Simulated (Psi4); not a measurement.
# B3LYP/6-31G(d) (Cartesian functions) run of GeCl2 (SMILES [Cl][Ge][Cl])

What is the vertical electron affinity of GeCl2 at B3LYP/6-31G* (Cartesian functions)? 

Program for the calculation: Psi4 1.11.

1 further run of the same task is left out (set aside as unsound or not needed).

### 1 Starting point

GeCl2 has 3 atoms, charge 0, and is taken as a singlet. As SMILES, `[Cl][Ge][Cl]`. Geometry: a GFN2-xTB relaxation, a rough one for these elements and not checked as a minimum.

Bond lengths: Ge1–Cl2 2.162 Å, Ge1–Cl3 2.162 Å. Angles: Cl2–Ge1–Cl3 99.5°.

### 2 Energy and gradient at B3LYP/6-31G(d) (Cartesian functions)

The input, cl2ge.py:

```python
import psi4

psi4.set_memory(1600000000)
psi4.set_num_threads(1)
psi4.set_output_file('psi4.out', False)

molecule = psi4.geometry("""
Ge
Cl 1 2.162407
Cl 1 2.162016 2 99.51574
symmetry c1
""")

psi4.set_options({
    'basis': '6-31G*',
    'puream': False,
    'e_convergence': 1e-09,
    'd_convergence': 1e-08,
    'scf_type': 'pk',
    'dft_radial_points': 99,
    'dft_spherical_points': 590,
})

energy_value = psi4.gradient("b3lyp", molecule=molecule)
print('gradient / Eh bohr^-1')
print(energy_value.np.round(6))
```

Started as:

```console
$ python cl2ge.py
```

psi4.out, shortened:

```text
[...]
  Running in c1 symmetry.
[...]
  Nuclear repulsion =  312.606023747845938
[...]
  Multiplicity = 1
[...]
  Nalpha       = 33
  Nbeta        = 33
[...]
    Number of basis functions: 73
[...]
   @RKS iter   1: -2995.80443771380169   -2.04413e+00   3.95350e-02 DIIS/ADIIS
[...]
   @RKS iter  11: -2997.25146812540697    2.27374e-12   9.22336e-09 DIIS
[...]
    Orbital Energies [Eh]
    ---------------------
    Doubly Occupied:
       1A   -398.818990     2A   -101.545346     3A   -101.545289
       4A    -49.874434     5A    -44.400009     6A    -44.398610
       7A    -44.397905     8A     -9.464006     9A     -9.463943
      10A     -7.224273    11A     -7.224209    12A     -7.220601
      13A     -7.220538    14A     -7.218718    15A     -7.218652
      16A     -6.297690    17A     -4.470454    18A     -4.467087
      19A     -4.463981    20A     -1.272782    21A     -1.271333
      22A     -1.269219    23A     -1.268742    24A     -1.265870
      25A     -0.841313    26A     -0.814054    27A     -0.528298
      28A     -0.398205    29A     -0.364122    30A     -0.359758
      31A     -0.332216    32A     -0.317290    33A     -0.290479
[...]
  @RKS Final Energy: -2997.25146812540697
   => Energetics <=
    Nuclear Repulsion Energy =            312.6060237478459385
    One-Electron Energy =               -4787.6541763387022002
    Two-Electron Energy =                1586.8946829934420748
    DFT Exchange-Correlation Energy =    -109.0979985279927860
    Empirical Dispersion Energy =           0.0000000000000000
    VV10 Nonlocal Energy =                  0.0000000000000000
    Total Energy =                      -2997.2514681254069728
[...]
 Multipole Moments:
 ------------------------------------------------------------------------------------
     Multipole            Electronic (a.u.)      Nuclear  (a.u.)        Total (a.u.)
 ------------------------------------------------------------------------------------
 L = 1.  Multiply by 2.5417464519 to convert [e a0] to [Debye]
 Dipole X            :          4.4520639           -3.8556825            0.5963814
 Dipole Y            :          3.7697405           -3.2638742            0.5058663
 Dipole Z            :         -0.0000000            0.0000000           -0.0000000
 Magnitude           :                                                    0.7820304
[...]
  -Total Gradient:
     Atom            X                  Y                   Z
    ------   -----------------  -----------------  -----------------
       1       -0.016177218360    -0.013579672610     0.000000000000
       2       -0.001595435907     0.018179850655    -0.000000000000
       3        0.017775596848    -0.004597626998    -0.000000000000
[...]
```

The script printed:

```text
gradient / Eh bohr^-1
[[-0.016177 -0.01358   0.      ]
 [-0.001595  0.01818  -0.      ]
 [ 0.017776 -0.004598 -0.      ]]
```

It took 6.9 s on 1 thread of Intel Xeon 6975P-C (Granite Rapids), shared host; peak memory 0.52 GiB.

### 3 The doublet anion, same level

The input, calc.inp:

```
memory 1600 MB

molecule system {
  -1 2
  Ge     0.004890    -0.007110    -0.931180
  Cl     1.647840    -0.018820     0.474730
  Cl    -1.652730     0.025930     0.456450
  symmetry c1
}

set reference uks
set puream false
set e_convergence 1e-09
set d_convergence 1e-08
set scf_type pk
set dft_radial_points 99
set dft_spherical_points 590
set maxiter 200

E, wfn = gradient('b3lyp/6-31G*', return_wfn=True)
oeprop(wfn, 'MAYER_INDICES', 'WIBERG_LOWDIN_INDICES', 'QUADRUPOLE')
```

Started as:

```console
$ psi4 calc.inp calc.out -n 1
```

calc.out, shortened:

```text
[...]
  Running in c1 symmetry.
[...]
  Nuclear repulsion =  312.606017933749115
[...]
  Multiplicity = 2
[...]
  Nalpha       = 34
  Nbeta        = 33
[...]
    Number of basis functions: 73
[...]
   @UKS iter   1: -2995.61992027982478   -1.85962e+00   4.03787e-02 ADIIS/DIIS
[...]
   @UKS iter  13: -2997.28748308460399   -2.72848e-12   3.85523e-09 DIIS
[...]
   @S^2 Observed:                7.525492715E-01
[...]
  @UKS Final Energy: -2997.28748308460399
   => Energetics <=
    Nuclear Repulsion Energy =            312.6060179337491149
    One-Electron Energy =               -4803.4231381474801310
    Two-Electron Energy =                1602.8508196915372537
    DFT Exchange-Correlation Energy =    -109.3211825624102005
    Empirical Dispersion Energy =           0.0000000000000000
    VV10 Nonlocal Energy =                  0.0000000000000000
    Total Energy =                      -2997.2874830846039913
[...]
  -Total Gradient:
     Atom            X                  Y                   Z
    ------   -----------------  -----------------  -----------------
       1        0.000451912039     0.066282569496    -0.000000000000
       2        0.039537453646    -0.033322201786     0.000000000000
       3       -0.039989339124    -0.032963823560    -0.000000000000
[...]
 Multipole Moments:
 ------------------------------------------------------------------------------------
     Multipole            Electronic (a.u.)      Nuclear  (a.u.)        Total (a.u.)
 ------------------------------------------------------------------------------------
 L = 1.  Multiply by 2.5417464519 to convert [e a0] to [Debye]
 Dipole X            :         -0.0273318            0.0270492           -0.0002827
 Dipole Y            :         -5.2552584            5.0515769           -0.2036816
 Dipole Z            :         -0.0000000            0.0000000           -0.0000000
 Magnitude           :                                                    0.2036818
 L = 2.  Multiply by 1.3450342976 to convert [e a0^2] to [Debye ang]
 Quadrupole XX       :       -372.4247724          330.7339073          -41.6908651
 Quadrupole XY       :          1.2373367           -1.2145317            0.0228050
[...]
```

Run time: 9.6 s. Hardware: 1 thread of Intel Xeon 6975P-C (Granite Rapids), shared host; peak memory 0.52 GiB.

### 4 Outcome

At B3LYP/6-31G* (Cartesian functions):

| quantity | value |
| --- | --- |
| singlet GeCl2: total energy | -2997.25147 Eh |
| singlet GeCl2: dipole moment | 1.99 D |
| singlet GeCl2: HOMO energy | -7.90 eV |
| singlet GeCl2: LUMO energy | -3.25 eV |
| singlet GeCl2: HOMO–LUMO gap | 4.65 eV |
| singlet GeCl2: largest force on an atom | 1.086 eV/Å |
| doublet anion: total energy | -2997.28748 Eh |
| doublet anion: HOMO energy (highest over α and β) | 1.32 eV |
| doublet anion: LUMO energy (lowest over α and β) | 3.66 eV |
| doublet anion: ⟨S²⟩ | 0.753 |
| doublet anion: largest force on an atom | 3.408 eV/Å |
| vertical electron affinity (to the doublet anion) | 0.980 eV |

In words: At fixed nuclei the extra electron is bound by 0.98 eV (94.6 kJ/mol). The basis has no diffuse functions, so the error can be as large as this value. The largest force (singlet GeCl2) is 1.09 eV/Å: the shape isn't a stationary point for this species at this level. The HOMO (doublet anion) lies at positive energy, 1.32 eV; only total energies tell whether the electron is bound.
